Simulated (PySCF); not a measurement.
**InClF2 (SMILES [F][In]([F])[Cl]) at BP86/def2-TZVP (core potential)**

What is the vertical ionisation energy of InClF2 at BP86/def2-TZVP (core potential)? The job is set up through a Python script.

The results are computed with PySCF 2.14.0.

4 further runs of the same task are left out: 2 that didn't finish, 2 set aside as unsound or not needed.

**1. The system as given**

InClF2 has 4 atoms, charge 0, and is taken as a singlet. As SMILES, `[F][In]([F])[Cl]`. The coordinates come from a PBE0-D4/def2-TZVP relaxation.

Bond lengths: F1–In2 1.923 Å, In2–F3 1.923 Å, In2–Cl4 2.277 Å. Angles: F1–In2–F3 114.8°, F1–In2–Cl4 122.6°, F3–In2–Cl4 122.6°.

**2. A single-point energy at BP86/def2-TZVP (core potential)**

Input file job.py:

```python
from pyscf import gto, dft

system = gto.M(
    atom='''
F      1.111537     1.161426     3.306265
In     0.088250    -0.076534     0.047432
F      1.571307    -3.251652    -0.911037
Cl    -2.666215     2.052809    -2.480832
''',
    verbose=4,
    spin=0,
    ecp={'In': 'def2-svp'},
    max_memory=1860,
    unit='bohr',
    basis='def2-tzvp',
    charge=0,
)

mf = dft.RKS(system)
mf.xc = 'bp86'
mf.grids.level = 4
mf.conv_tol = 1e-10
mf.kernel()
if not mf.converged:
    mf = mf.newton().run(mf.mo_coeff, mf.mo_occ)

etot = mf.e_tot
print('Final energy', etot)
```

On the command line:

```bash
$ OMP_NUM_THREADS=1 python job.py
```

What it wrote:

```text
PySCF version 2.14.0

[INPUT] num. atoms = 4
[INPUT] num. electrons = 56
[INPUT] charge = 0
[INPUT] spin (= nelec alpha-beta = 2S) = 0
[INPUT] symmetry False subgroup None
[INPUT] Mole.unit = bohr
[INPUT] Symbol           X                Y                Z      unit          X                Y                Z       unit  Magmom
[INPUT]  1 F      0.588200049494   0.614600171370   1.749600091262 AA    1.111537000000   1.161426000000   3.306265000000 Bohr   0.0
[INPUT]  2 In     0.046699888864  -0.040500048661   0.025099933468 AA    0.088250000000  -0.076534000000   0.047432000000 Bohr   0.0
[INPUT]  3 F      0.831499855759  -1.720700136242  -0.482100018705 AA    1.571307000000  -3.251652000000  -0.911037000000 Bohr   0.0
[INPUT]  4 Cl    -1.410900217413   1.086299741171  -1.312799758521 AA   -2.666215000000   2.052809000000  -2.480832000000 Bohr   0.0

[... 67 lines left out ...]
converged SCF energy = -850.385584444987
Final energy -850.3855844449866
```

Run time: 23 s. Hardware: 1 thread of Arm Neoverse V1, shared host; peak memory 0.99 GiB.

**3. The doublet cation at the same level**

Input file job.py:

```python
from pyscf import gto, dft

molecule = gto.M(
    atom='''
F        0.588200       0.614600       1.749600
In       0.046700      -0.040500       0.025100
F        0.831500      -1.720700      -0.482100
Cl      -1.410900       1.086300      -1.312800
''',
    basis='def2-tzvp',
    spin=1,
    max_memory=1860,
    verbose=4,
    ecp={'In': 'def2-svp'},
    charge=1,
)

ks = dft.UKS(molecule)
ks.xc = 'bp86'
ks.conv_tol = 1e-10
ks.grids.level = 4
ks.kernel()
if not ks.converged:
    ks = ks.newton().run(ks.mo_coeff, ks.mo_occ)

etot = ks.e_tot
print('E = %.10f Eh' % etot)
```

On the command line:

```bash
$ OMP_NUM_THREADS=1 python job.py
```

What it wrote:

```text
PySCF version 2.14.0

[INPUT] num. atoms = 4
[INPUT] num. electrons = 55
[INPUT] charge = 1
[INPUT] spin (= nelec alpha-beta = 2S) = 1
[INPUT] symmetry False subgroup None
[INPUT] Mole.unit = angstrom
[INPUT] Symbol           X                Y                Z      unit          X                Y                Z       unit  Magmom
[INPUT]  1 F      0.588200000000   0.614600000000   1.749600000000 AA    1.111536906469   1.161425676158   3.306264827539 Bohr   0.0
[INPUT]  2 In     0.046700000000  -0.040500000000   0.025100000000 AA    0.088250210017  -0.076533908045   0.047432125727 Bohr   0.0
[INPUT]  3 F      0.831500000000  -1.720700000000  -0.482100000000 AA    1.571307272576  -3.251651742539  -0.911036964653 Bohr   0.0
[INPUT]  4 Cl    -1.410900000000   1.086300000000  -1.312800000000 AA   -2.666214589149   2.052809489115  -2.480832456329 Bohr   0.0

[... 42 lines left out ...]
WARN: HOMO -0.606718641105527 >= LUMO -0.606718641105519
[... 158 lines left out ...]
SCF not converged.
SCF energy = -849.94472108906 after 50 cycles  <S^2> = 0.7529709  2S+1 = 2.0029687
[... 57 lines left out ...]
converged SCF energy = -849.944721142937  <S^2> = 0.75297071  2S+1 = 2.0029685
E = -849.9447211429 Eh
```

Run time: 2.1 min. Hardware: 1 thread of Arm Neoverse V1, shared host; peak memory 1.1 GiB.

**4. Outcome**

Level: BP86/def2-TZVP (core potential).

| quantity | value |
| --- | --- |
| singlet InClF2: total energy | -850.38558 Eh |
| singlet InClF2: dipole moment | 1.13 D |
| singlet InClF2: HOMO energy | -8.53 eV |
| singlet InClF2: LUMO energy | -4.23 eV |
| singlet InClF2: HOMO–LUMO gap | 4.30 eV |
| doublet cation: total energy | -849.94472 Eh |
| doublet cation: HOMO energy (highest over α and β) | -15.36 eV |
| doublet cation: LUMO energy (lowest over α and β) | -15.26 eV |
| doublet cation: ⟨S²⟩ | 0.753 |
| vertical ionisation energy (to the doublet cation) | 11.997 eV |

In words: Removing an electron at fixed nuclei costs 12.00 eV (1157 kJ/mol). The negative HOMO energy of the first species, 8.53 eV, lies 3.46 eV below that difference. Mulliken charges (singlet InClF2) run from -0.40 on F1 to +1.06 on In2.
